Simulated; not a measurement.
# BaGe3C3: one candidate of a structure search, part 2 of 3

The task: take a trial cell of BaGe3C3 to zero force and stress.

DFT PBE, scalar-relativistic, plane waves, PAW. The steps go on from the part before.

### 3 A loose first relaxation

input.yaml

```yaml
crystal:
  lattice:
    - [5.43680262, 0.0, 0.0]
    - [0.0, 5.43680262, 0.0]
    - [0.0, 0.0, 5.43680262]
  atoms:
    - { symbol: Ba, position: [0.5, 0.5, 0.5] }
    - { symbol: Ba, position: [0.0, 0.0, 0.0] }
    - { symbol: Ge, position: [0.5, 0.0, 0.75] }
    - { symbol: Ge, position: [0.75, 0.5, 0.0] }
    - { symbol: Ge, position: [0.0, 0.75, 0.5] }
    - { symbol: Ge, position: [0.5, 0.0, 0.25] }
    - { symbol: Ge, position: [0.25, 0.5, 0.0] }
    - { symbol: Ge, position: [0.0, 0.25, 0.5] }
    - { symbol: C, position: [0.0, 0.5, 0.75] }
    - { symbol: C, position: [0.75, 0.0, 0.5] }
    - { symbol: C, position: [0.5, 0.75, 0.0] }
    - { symbol: C, position: [0.0, 0.5, 0.25] }
    - { symbol: C, position: [0.25, 0.0, 0.5] }
    - { symbol: C, position: [0.5, 0.25, 0.0] }
basis:
  ecutwfc: 420
kpoints:
  mp_grid: { grid: [4, 4, 4] }
hamiltonian:
  xc: pbe
scf:
  occupations: { method: gaussian, width: 0.1 }
  lower_state_search: "off"
output:
  forces: true
  stress: true
  eigenvalues: true
relax:
  adjacent_minimum: "off"
  f_tol: 0.04
  max_steps: 70
  cell: { stress_tol: 0.4 }
```

Launch:

```console
$ dft run input.yaml --threads 1 --pin off --max-ram 2560MiB --backend cpu --events-out ev --progress --plain --runs-dir out
```

What it wrote:

```text
Warning: RAYON_NUM_THREADS=1 ignored (pool sized by the plan → 1); use --threads N
Engine: dft, aarch64-unknown-linux-gnu
Pseudopotentials: kind: paw
Pseudopotential: Ba, paw, valence charge 10, recommended cutoff 420 eV (normal), Ba.paw
Pseudopotential: Ge, paw, valence charge 14, recommended cutoff 420 eV (normal), Ge.paw
Pseudopotential: C, paw, valence charge 4, recommended cutoff 420 eV (normal), C.paw
Functional definition: PBE
  parameter kappa = 0.804
  parameter beta = 0.06672455060314922
  exchange = pbe_x(kappa = kappa, mu = beta*pi^2/3)
  correlation = pbe_c(beta = beta)
Crystal: 14 atoms, lattice volume = 160.705 Å³
Basis set: ecut = 420 eV, 3119 PW (Γ), exchange–correlation on 80×80×80 points (8 copies of the dense FFT grid, shifted against one another)
Bands: 78, of which v1, the nominal top of the filled ones, is band 64 counted from 1 (63 counted from 0)
Symmetry: 48 space group operations
Space group: Pm-3n (ITA 223), of the structure as read, at distance tolerance 5.4e-5 Å
k-points: 10 of 64
Non-local potential: Ba, projectors of the file, l = 0: 3, l = 1: 2, l = 2: 2, l = 3: 2
Non-local potential: Ge, projectors of the file, l = 0: 2, l = 1: 2, l = 2: 3, l = 3: 1
Non-local potential: C, projectors of the file, l = 0: 2, l = 1: 2, l = 2: 1
PAW form: soft (Blöchl's): semilocal exchange-correlation on the pseudo side does not see the compensation charge
PAW one-centre angular grid: Ba, 194 points (default); XC on 64 Gauss nodes
PAW one-centre angular grid: Ge, 590 points (default); XC on 64 Gauss nodes
PAW one-centre angular grid: C, 110 points (default); XC on 64 Gauss nodes
Initial density: superposition of atomic densities (neutral atoms: chi_scale 0, normalization atom), corrected by the library's trained network
Initial wavefunctions: pseudopotential atomic-orbital guess
Functional: x = pbe(κ = 0.804, μ = 0.2195149727645171), c = pbe(β = 0.06672455060314922)
SCF iter   1: F=—  HF=-39158.277214 eV  |F-HF|=—  |Δ(HF+E_count)|=         —  Δρ=6.70e-3  dr2=7.89e-2  ethr=1.77e-3  ⟨swp⟩=7.8  Hψ=3277  notcnv=0  defer=1
preconditioner: auto → Kerker (q_TF=auto, 2.627 Å⁻¹)  [metal: Δε(μ)=0.054 eV  Ē_g=20.365 eV  σ=0.100 eV  W_gap=0.29  n_scr=56 (ndim 8)  ℏωp=33.1 eV  f_vac=0.000  D(μ)=4.82/eV (n_scr^D=32)]
SCF iter   2: F=—  HF=-39158.253653 eV  |F-HF|=—  |Δ(HF+E_count)|=   2.36e-2  Δρ=4.12e-3  dr2=3.06e-2  ethr=6.16e-5  ⟨swp⟩=1.9  Hψ=956  notcnv=0  defer=38
SCF iter   3: F=—  HF=-39158.245036 eV  |F-HF|=—  |Δ(HF+E_count)|=   8.62e-3  Δρ=1.44e-3  dr2=2.79e-3  ethr=2.39e-5  ⟨swp⟩=2.0  Hψ=1438  notcnv=0  defer=38
SCF iter   4: F=—  HF=-39158.242592 eV  |F-HF|=—  |Δ(HF+E_count)|=   2.44e-3  Δρ=6.19e-4  dr2=7.38e-4  ethr=2.18e-6  ⟨swp⟩=2.0  Hψ=1334  notcnv=0  defer=38
SCF iter   5: F=—  HF=-39158.242405 eV  |F-HF|=—  |Δ(HF+E_count)|=   1.87e-4  Δρ=1.60e-4  dr2=3.95e-5  ethr=5.77e-7  ⟨swp⟩=2.0  Hψ=1341  notcnv=0  defer=38
SCF iter   6: F=—  HF=-39158.242415 eV  |F-HF|=—  |Δ(HF+E_count)|=   1.02e-5  Δρ=5.35e-5  dr2=5.29e-6  ethr=3.08e-8  ⟨swp⟩=2.0  Hψ=1345  notcnv=0  defer=38
SCF iter   7: F=—  HF=-39158.242414 eV  |F-HF|=—  |Δ(HF+E_count)|=   1.13e-6  Δρ=1.08e-5  dr2=2.34e-7  ethr=4.13e-9  ⟨swp⟩=2.4  Hψ=1313  notcnv=0  defer=38
SCF iter   8: F=-39158.242414 eV  HF=-39158.242414 eV  |F-HF|=5.82e-10  |Δ(HF+E_count)|=   4.27e-8  Δρ=1.95e-6  dr2=6.58e-9  ethr=7.81e-11  ⟨swp⟩=9.5  Hψ=3601  notcnv=0
SCF 1 converged in 8 iterations: F = -39158.242414 eV  dr2 = 6.58e-9
relax step   1: F+E_penalty+E_count = -39158.24241402 eV  Δ(F+E_penalty+E_count) = +0.000e0 eV  max|allowed force component| = 3.831e-17 eV/Å  Δτ_max = 0.0000 Å  P = +51.817 GPa  Ω = 160.705 Å³  (8 SCF iters, dr2 threshold 1.00e-7 eV, accepted)
Crystal: 14 atoms, lattice volume = 184.793 Å³
Basis set: ecut = 420 eV, 3695 PW (Γ), exchange–correlation on 80×80×80 points (8 copies of the dense FFT grid, shifted against one another)
Initial density: handed on by an earlier stage of this run
Initial wavefunctions: those handed on with the density
iter 1 solved again at ethr=1.29e-3 eV; its pass at ethr=3.10e-3 eV (dr2=1.66e0 eV) is discarded
SCF iter   1: F=—  HF=-39163.647680 eV  |F-HF|=—  |Δ(HF+E_count)|=         —  Δρ=2.65e-2  dr2=1.66e0  ethr=1.29e-3  ⟨swp⟩=1.0  Hψ=4224  notcnv=0
preconditioner: auto → Kerker (q_TF=auto, 2.566 Å⁻¹)  [metal: Δε(μ)=0.053 eV  Ē_g=19.823 eV  σ=0.100 eV  W_gap=0.29  n_scr=56 (ndim 8)  ℏωp=30.9 eV  f_vac=0.000  D(μ)=7.40/eV (n_scr^D=56)]
SCF iter   2: F=—  HF=-39163.249192 eV  |F-HF|=—  |Δ(HF+E_count)|=   3.98e-1  Δρ=9.03e-3  dr2=1.93e-1  ethr=1.29e-3  ⟨swp⟩=3.0  Hψ=1207  notcnv=0
SCF iter   3: F=—  HF=-39163.200576 eV  |F-HF|=—  |Δ(HF+E_count)|=   4.86e-2  Δρ=2.26e-3  dr2=5.81e-3  ethr=1.51e-4  ⟨swp⟩=2.1  Hψ=1534  notcnv=0
SCF iter   4: F=—  HF=-39163.201538 eV  |F-HF|=—  |Δ(HF+E_count)|=   9.61e-4  Δρ=9.64e-4  dr2=1.08e-3  ethr=4.54e-6  ⟨swp⟩=2.0  Hψ=1482  notcnv=0
SCF iter   5: F=—  HF=-39163.202129 eV  |F-HF|=—  |Δ(HF+E_count)|=   5.91e-4  Δρ=2.07e-4  dr2=9.61e-5  ethr=8.41e-7  ⟨swp⟩=2.0  Hψ=1350  notcnv=0
SCF iter   6: F=—  HF=-39163.202180 eV  |F-HF|=—  |Δ(HF+E_count)|=   5.06e-5  Δρ=7.06e-5  dr2=1.19e-5  ethr=7.50e-8  ⟨swp⟩=2.0  Hψ=1377  notcnv=0
SCF iter   7: F=-39163.202178 eV  HF=-39163.202178 eV  |F-HF|=3.94e-8  |Δ(HF+E_count)|=   2.13e-6  Δρ=1.30e-5  dr2=3.16e-7  ethr=1.09e-9  ⟨swp⟩=8.7  Hψ=4630  notcnv=0
SCF 2 converged in 7 iterations: F = -39163.202178 eV  dr2 = 3.16e-7
relax step   2: F+E_penalty+E_count = -39163.20217762 eV  Δ(F+E_penalty+E_count) = -4.960e0 eV  max|allowed force component| = 9.977e-17 eV/Å  Δτ_max = 0.0000 Å  P = +18.257 GPa  Ω = 184.793 Å³  energy of the carried Pulay correction = -3.329e-2 eV  (7 SCF iters, dr2 threshold 1.40e-6 eV, accepted)
Crystal: 14 atoms, lattice volume = 201.155 Å³
Basis set: ecut = 420 eV, 3887 PW (Γ), exchange–correlation on 80×80×80 points (8 copies of the dense FFT grid, shifted against one another)
iter 1 solved again at ethr=3.55e-4 eV; its pass at ethr=3.10e-3 eV (dr2=4.54e-1 eV) is discarded
SCF iter   1: F=—  HF=-39164.419158 eV  |F-HF|=—  |Δ(HF+E_count)|=         —  Δρ=1.32e-2  dr2=4.64e-1  ethr=3.55e-4  ⟨swp⟩=2.0  Hψ=4006  notcnv=0
preconditioner: auto → Kerker (q_TF=auto, 2.530 Å⁻¹)  [metal: Δε(μ)=0.077 eV  Ē_g=19.370 eV  σ=0.100 eV  W_gap=0.40  n_scr=56 (ndim 8)  ℏωp=29.6 eV  f_vac=0.000  D(μ)=4.82/eV (n_scr^D=26)]
SCF iter   2: F=—  HF=-39164.311332 eV  |F-HF|=—  |Δ(HF+E_count)|=   1.08e-1  Δρ=4.17e-3  dr2=4.49e-2  ethr=3.55e-4  ⟨swp⟩=2.5  Hψ=1323  notcnv=0
preconditioner: auto → Resta (q_TF=auto, 2.530 Å⁻¹)  ε∞=3.4  [insulator: Δε(μ)=0.148 eV  Ē_g=19.318 eV  σ=0.100 eV  W_gap=0.69  n_scr=56 (ndim 8)  ℏωp=29.6 eV  f_vac=0.000  D(μ)=4.31/eV (n_scr^D=26)  ε∞_Penn≈3.4]
SCF iter   3: F=—  HF=-39164.300840 eV  |F-HF|=—  |Δ(HF+E_count)|=   1.05e-2  Δρ=1.18e-3  dr2=2.24e-3  ethr=3.51e-5  ⟨swp⟩=2.0  Hψ=1178  notcnv=0
SCF iter   4: F=—  HF=-39164.301353 eV  |F-HF|=—  |Δ(HF+E_count)|=   5.13e-4  Δρ=4.37e-4  dr2=2.80e-4  ethr=1.75e-6  ⟨swp⟩=2.0  Hψ=1405  notcnv=0
SCF iter   5: F=—  HF=-39164.301757 eV  |F-HF|=—  |Δ(HF+E_count)|=   4.04e-4  Δρ=1.03e-4  dr2=2.25e-5  ethr=2.19e-7  ⟨swp⟩=3.1  Hψ=1622  notcnv=0
SCF iter   6: F=—  HF=-39164.301771 eV  |F-HF|=—  |Δ(HF+E_count)|=   1.47e-5  Δρ=3.12e-5  dr2=2.07e-6  ethr=1.75e-8  ⟨swp⟩=2.0  Hψ=1341  notcnv=0
SCF iter   7: F=-39164.301771 eV  HF=-39164.301771 eV  |F-HF|=1.08e-8  |Δ(HF+E_count)|=   1.70e-7  Δρ=4.19e-6  dr2=3.26e-8  ethr=1.09e-9  ⟨swp⟩=8.2  Hψ=4092  notcnv=0
SCF 3 converged in 7 iterations: F = -39164.301771 eV  dr2 = 3.26e-8
relax step   3: F+E_penalty+E_count = -39164.30177128 eV  Δ(F+E_penalty+E_count) = -1.100e0 eV  max|allowed force component| = 6.435e-17 eV/Å  Δτ_max = 0.0000 Å  P = +4.639 GPa  Ω = 201.155 Å³  energy of the carried Pulay correction = -5.340e-2 eV  (7 SCF iters, dr2 threshold 1.40e-6 eV, accepted)
[... 10 lines left out ...]
relax step   4: F+E_penalty+E_count = -39164.39533810 eV  Δ(F+E_penalty+E_count) = -9.357e-2 eV  max|allowed force component| = 7.451e-17 eV/Å  Δτ_max = 0.0000 Å  P = +0.619 GPa  Ω = 207.406 Å³  energy of the carried Pulay correction = -6.062e-2 eV  (5 SCF iters, dr2 threshold 1.40e-6 eV, accepted)
[... 9 lines left out ...]
relax step   5: F+E_penalty+E_count = -39164.39617165 eV  Δ(F+E_penalty+E_count) = -8.336e-4 eV  max|allowed force component| = 6.439e-17 eV/Å  Δτ_max = 0.0000 Å  P = +0.003 GPa  Ω = 208.449 Å³  energy of the carried Pulay correction = -6.180e-2 eV  (4 SCF iters, dr2 threshold 9.59e-7 eV, accepted)
[... 11 lines left out ...]
relax step   6: F+E_penalty+E_count = -39164.60065599 eV  Δ(F+E_penalty+E_count) = -2.045e-1 eV  max|allowed force component| = 6.592e-17 eV/Å  Δτ_max = 0.0000 Å  P = +1.256 GPa  Ω = 208.449 Å³  stress off target by 1.26e0 GPa  SCF on the basis re-selected at this cell (its energy is not comparable with the rows above)  (7 SCF iters)
[... 10 lines left out ...]
relax step   7: F+E_penalty+E_count = -39164.60750436 eV  Δ(F+E_penalty+E_count) = -6.848e-3 eV  max|allowed force component| = 1.109e-16 eV/Å  Δτ_max = 0.0000 Å  P = +0.142 GPa  Ω = 210.591 Å³  energy of the carried Pulay correction = -2.423e-3 eV  (5 SCF iters, dr2 threshold 1.40e-6 eV, accepted)
iter 1 solved again at ethr=8.35e-7 eV; its pass at ethr=3.10e-3 eV (dr2=1.07e-3 eV) is discarded
SCF iter   1: F=—  HF=-39164.609007 eV  |F-HF|=—  |Δ(HF+E_count)|=         —  Δρ=2.34e-4  dr2=3.02e-6  ethr=8.35e-7  ⟨swp⟩=2.4  Hψ=4728  notcnv=0
eigensolver tolerance schedule: the retry pair's looser diagonalisation over-reported the residual by 353.37 of it (diagonalisation noise at 0.11 of the residual, at the tolerance the schedule requests for it); recorded, not acted on — ethr = c·dr2/N_el stays at c = 1.0e-1
preconditioner: auto → Resta (q_TF=auto, 2.511 Å⁻¹)  ε∞=3.3  [insulator: Δε(μ)=0.177 eV  Ē_g=19.091 eV  σ=0.100 eV  W_gap=0.77  n_scr=56 (ndim 8)  ℏωp=28.9 eV  f_vac=0.000  D(μ)=4.50/eV (n_scr^D=26)  ε∞_Penn≈3.3]
SCF iter   2: F=—  HF=-39164.610050 eV  |F-HF|=—  |Δ(HF+E_count)|=   1.04e-3  Δρ=1.18e-4  dr2=8.32e-7  ethr=2.36e-9  ⟨swp⟩=2.2  Hψ=1423  notcnv=0
SCF iter   3: F=—  HF=-39164.610287 eV  |F-HF|=—  |Δ(HF+E_count)|=   2.37e-4  Δρ=9.82e-6  dr2=7.34e-8  ethr=6.50e-10  ⟨swp⟩=2.0  Hψ=1101  notcnv=0
SCF iter   4: F=-39164.610288 eV  HF=-39164.610288 eV  |F-HF|=7.94e-8  |Δ(HF+E_count)|=   1.04e-6  Δρ=2.51e-6  dr2=4.81e-9  ethr=7.00e-12  ⟨swp⟩=11.6  Hψ=3379  notcnv=0
SCF 8 converged in 4 iterations: F = -39164.610288 eV  dr2 = 4.81e-9
relax step   8: F+E_penalty+E_count = -39164.61028803 eV  Δ(F+E_penalty+E_count) = -2.784e-3 eV  max|allowed force component| = 7.435e-17 eV/Å  Δτ_max = 0.0000 Å  P = +0.143 GPa  Ω = 210.591 Å³  stress off target by 1.43e-1 GPa  SCF on the basis re-selected at this cell (its energy is not comparable with the rows above)  (4 SCF iters)
basis re-selected at this cell: Δ(F+E_penalty+E_count) = -2.784e-3 eV, ΔP = +0.000 GPa vs the last step (what re-selecting the basis moved, of the pressure what is left beyond the Pulay correction that the steps carried, after the strain that the cell walked since its last selection, with what the two solves' SCF thresholds leave and, on support functions, any second-order correction that the steps lacked; it is no measure of the basis error at this ecutwfc). This SCF's stress stands 1.43e-1 GPa from its target on what of the cell is left free (relax.cell.stress_tol is 4.00e-1 GPa) and its largest allowed force component is 7.43e-17 eV/Å (relax.f_tol is 4.00e-2 eV/Å): within both
SCF converged after 4 iterations
Free energy (F): -39164.610288 eV
Harris-Foulkes:  -39164.610288 eV  (|F-HF|=7.94e-8)
Internal energy: -39164.587787 eV  (E = F + TS)
E sigma→0 (E₀):  -39164.599038 eV
Entropy (-TS):   -0.022501 eV (-1.607 meV/atom)
Fermi energy:    13.035659 eV
--- Per-component energies (eV) ---
  E_band       = -542.518691
  E_kinetic    = 1525.779972
  E_local      = -14902.851112  (includes V_loc(G=0)·N_el)
  E_nonlocal   = 2793.814964
  E_hartree    = 6525.708874
  E_xc         = -1078.363652
  E_vxc        = -1018.029651  (∫ρ·V_xc dr)
  E_paw        = -23167.940498  (= ΣΔE_a)
  E_vpaw       = -1992.653903  (= ΣTr[D̂ρ^β])
  E_aug_tail   = 0.002984  (compensation charges beyond the density's cutoff)
  E_ewald      = -10860.739321
  E_smearing   = -0.022501  (= −TS)
  E_closure    = -0.000000  (closes the sum)
  Σ components = -39164.610288   (vs F -39164.610288, Δ=0.00e0)
--- Forces (eV/Å), atoms counted from 1 ---
  atom   1  Ba    -0.00000000     0.00000000    -0.00000000
  atom   2  Ba     0.00000000    -0.00000000     0.00000000
  atom   3  Ge     0.00000000     0.00000000    -0.00000000
  atom   4  Ge     0.00000000     0.00000000     0.00000000
  atom   5  Ge    -0.00000000    -0.00000000    -0.00000000
  atom   6  Ge    -0.00000000    -0.00000000     0.00000000
  atom   7  Ge    -0.00000000    -0.00000000    -0.00000000
  atom   8  Ge    -0.00000000     0.00000000     0.00000000
  atom   9  C      0.00000000    -0.00000000    -0.00000000
  atom  10  C     -0.00000000     0.00000000     0.00000000
  atom  11  C      0.00000000     0.00000000    -0.00000000
  atom  12  C     -0.00000000     0.00000000    -0.00000000
  atom  13  C     -0.00000000    -0.00000000    -0.00000000
  atom  14  C     -0.00000000    -0.00000000     0.00000000
  max |Σ_I F_I| component: 6.13e-17 eV/Å
--- Stress (GPa, compression-positive) ---
        0.142520      -0.000000      -0.000000
       -0.000000       0.142520       0.000000
       -0.000000       0.000000       0.142520
  P = ⅓ Tr σ = 0.1425 GPa (1.425 kbar)
--- Band table (eV; the first three rows and the last of 10) ---
  k-point 0: bands = ["-15.8741", "-15.8571", "-12.8206", "-12.8206", "-12.8206", "-12.8076", "-12.8076", "-12.8062", "-12.7923", "-12.7923", "-12.7923", "-12.7897", "-12.7897", "-12.7731", "-12.7731", "-12.7731", "-12.7697", "-12.7671", "-12.7649", "-12.7649", "-12.7649", "-12.7479", "-12.7479", "-12.7462", "-12.7462", "-12.7462", "-12.7431", "-12.7431", "-12.7431", "-12.6896", "-12.6896", "-12.6896", "-2.8514", "-1.6466", "-1.6466", "-1.6466", "-1.2716", "-1.2716", "-1.2716", "-1.1081", "-1.1081", "1.6965", "1.6965", "1.6965", "2.8687", "2.8687", "3.5643", "3.5643", "3.5643", "4.9954", "7.3248", "7.3248", "7.3248", "8.6590", "8.6590", "8.6590", "8.9574", "8.9574", "8.9574", "10.9784", "10.9784", "10.9784", "12.5937", "12.7375", "12.7375", "12.7375", "13.5002", "13.5002", "15.7154", "15.7154", "15.7154", "15.9413", "15.9413", "15.9413", "16.1054", "16.3694", "16.3694", "16.3854"]
  k-point 1: bands = ["-15.8708", "-15.8588", "-12.8171", "-12.8171", "-12.8164", "-12.8073", "-12.8067", "-12.7997", "-12.7925", "-12.7891", "-12.7889", "-12.7889", "-12.7836", "-12.7746", "-12.7746", "-12.7730", "-12.7713", "-12.7657", "-12.7641", "-12.7635", "-12.7635", "-12.7511", "-12.7510", "-12.7510", "-12.7504", "-12.7453", "-12.7453", "-12.7437", "-12.7421", "-12.7065", "-12.6894", "-12.6894", "-2.8648", "-2.2580", "-1.5779", "-1.5779", "-1.3086", "-1.3086", "-1.0626", "-0.8685", "-0.5466", "0.8189", "1.6188", "1.6188", "2.5782", "2.9579", "3.4382", "3.4382", "4.8618", "5.7332", "7.4829", "7.6521", "7.6521", "7.9524", "8.4137", "8.5627", "8.5627", "9.3027", "9.3027", "9.4167", "10.8296", "10.8296", "11.9259", "13.1893", "13.1893", "13.3710", "13.6282", "13.7624", "14.4561", "14.4561", "15.0092", "15.6874", "15.6874", "15.9042", "15.9324", "16.0057", "16.3242", "16.5508"]
  k-point 2: bands = ["-15.8640", "-15.8640", "-12.8137", "-12.8137", "-12.8081", "-12.8081", "-12.8068", "-12.8068", "-12.7877", "-12.7877", "-12.7830", "-12.7830", "-12.7749", "-12.7749", "-12.7732", "-12.7732", "-12.7655", "-12.7655", "-12.7634", "-12.7634", "-12.7572", "-12.7572", "-12.7531", "-12.7531", "-12.7473", "-12.7473", "-12.7465", "-12.7465", "-12.7420", "-12.7420", "-12.6892", "-12.6892", "-2.7332", "-2.7332", "-1.4400", "-1.4400", "-1.4143", "-1.4143", "-0.5909", "-0.5909", "-0.2192", "-0.2192", "1.5425", "1.5425", "2.8080", "2.8080", "3.3250", "3.3250", "6.6701", "6.6701", "7.1302", "7.1302", "7.9070", "7.9070", "8.1038", "8.1038", "8.3015", "8.3015", "9.9798", "9.9798", "10.4273", "10.4273", "11.9305", "11.9305", "13.4750", "13.4750", "14.0785", "14.0785", "14.3545", "14.3545", "15.1707", "15.1707", "15.3808", "15.3808", "15.4872", "15.4872", "15.8971", "15.8971"]
  k-point 9: bands = ["-15.8611", "-15.8611", "-12.7965", "-12.7965", "-12.7965", "-12.7965", "-12.7965", "-12.7965", "-12.7723", "-12.7723", "-12.7723", "-12.7723", "-12.7723", "-12.7723", "-12.7709", "-12.7709", "-12.7709", "-12.7709", "-12.7568", "-12.7568", "-12.7568", "-12.7568", "-12.7568", "-12.7568", "-12.7539", "-12.7539", "-12.7462", "-12.7462", "-12.7462", "-12.7462", "-12.7462", "-12.7462", "-2.1183", "-2.1183", "-2.1183", "-2.1183", "-2.1183", "-2.1183", "0.1531", "0.1531", "0.1531", "0.1531", "0.1531", "0.1531", "5.4627", "5.4627", "5.4627", "5.4627", "5.4627", "5.4627", "5.7032", "5.7032", "8.0003", "8.0003", "8.0003", "8.0003", "8.0003", "8.0003", "8.5209", "8.5209", "8.5209", "8.5209", "14.3718", "14.3718", "14.3718", "14.3718", "14.3718", "14.3718", "14.5197", "14.5197", "14.5197", "14.5197", "15.2000", "15.2000", "15.2000", "15.2000", "15.2000", "15.2000"]
--- Relaxed structure (6 steps of the walk, 6 accepted, 2 SCFs on fresh bases) ---
  F+E_penalty+E_count = -39164.61028803 eV   max|allowed force component| = 7.435e-17 eV/Å   (the final SCF, on the basis selected at the relaxed cell)
  cell:  # Å, volume = 210.5907 Å³
    - [5.9494899929572975, -1.63704045272915e-33, 1.765435782354966e-33]
    - [4.1728482128390124e-34, 5.9494899929572975, -2.5679065925163143e-34]
    - [1.5086451231033347e-33, -1.925929944387236e-34, 5.9494899929572975]
  atoms:
    - { symbol: Ba, position: [0.5, 0.5, 0.5] }
    - { symbol: Ba, position: [2.847818933593713e-34, -3.4027018147291543e-35, 4.322564660074217e-36] }
    - { symbol: Ge, position: [0.5, 1.327607206877673e-34, 0.7499999999999999] }
    - { symbol: Ge, position: [0.7499999999999999, 0.5, -9.309328280111056e-35] }
    - { symbol: Ge, position: [-7.868253750906435e-35, 0.7499999999999999, 0.5] }
    - { symbol: Ge, position: [0.5, 1.7261265828552468e-34, 0.25] }
    - { symbol: Ge, position: [0.25, 0.5, 7.221845834514242e-35] }
    - { symbol: Ge, position: [-3.4251712438310655e-34, 0.25, 0.5] }
    - { symbol: C, position: [-7.683754039805705e-35, 0.5, 0.7499999999999999] }
    - { symbol: C, position: [0.7499999999999999, 1.903246305511947e-34, 0.5] }
    - { symbol: C, position: [0.5, 0.7499999999999999, 2.4986532303355844e-35] }
    - { symbol: C, position: [1.1722320930292721e-35, 0.5, 0.25] }
    - { symbol: C, position: [0.25, 2.0656060512805877e-34, 0.5] }
    - { symbol: C, position: [0.5, 0.25, 4.860249532424913e-35] }
```

Wall time 1.7 min (1 thread of Arm Neoverse V1, shared host); peak memory 0.52 GiB.

Relaxation path:

```
step  energy from step 1 (eV/cell)  largest force component (eV/Å)  pressure (GPa)  volume (Å³)
   1                        0.0000                          0.0000           51.82       160.71
   2                       -4.9598                          0.0000           18.26       184.79
   3                       -6.0594                          0.0000            4.64       201.15
   4                       -6.1529                          0.0000            0.62       207.41
   5                       -6.1538                          0.0000            0.00       208.45
   6                       -6.3582                          0.0000            1.26       208.45
   7                       -6.3651                          0.0000            0.14       210.59
   8                       -6.3679                          0.0000            0.14       210.59
```

Step 1 is the start. Steps 6, 8 each repeat the geometry before them on a plane-wave basis chosen anew, so the energy can jump there without any move.

|  | before | after | change |
| --- | --- | --- | --- |
| a (Å) | 5.437 | 5.949 | +9.4 % |
| b (Å) | 5.437 | 5.949 | +9.4 % |
| c (Å) | 5.437 | 5.949 | +9.4 % |
| volume (Å³/atom) | 11.48 | 15.04 | +31.0 % |
| shortest distance (Å) | 1.922 | 2.103 | +9.4 % |
| space group (0.01 Å) | Pm-3n | Pm-3n | same |

Forces and stress were held to the start's 48 operations: a distortion of lower symmetry was not tested.

[end of part 2 of 3]
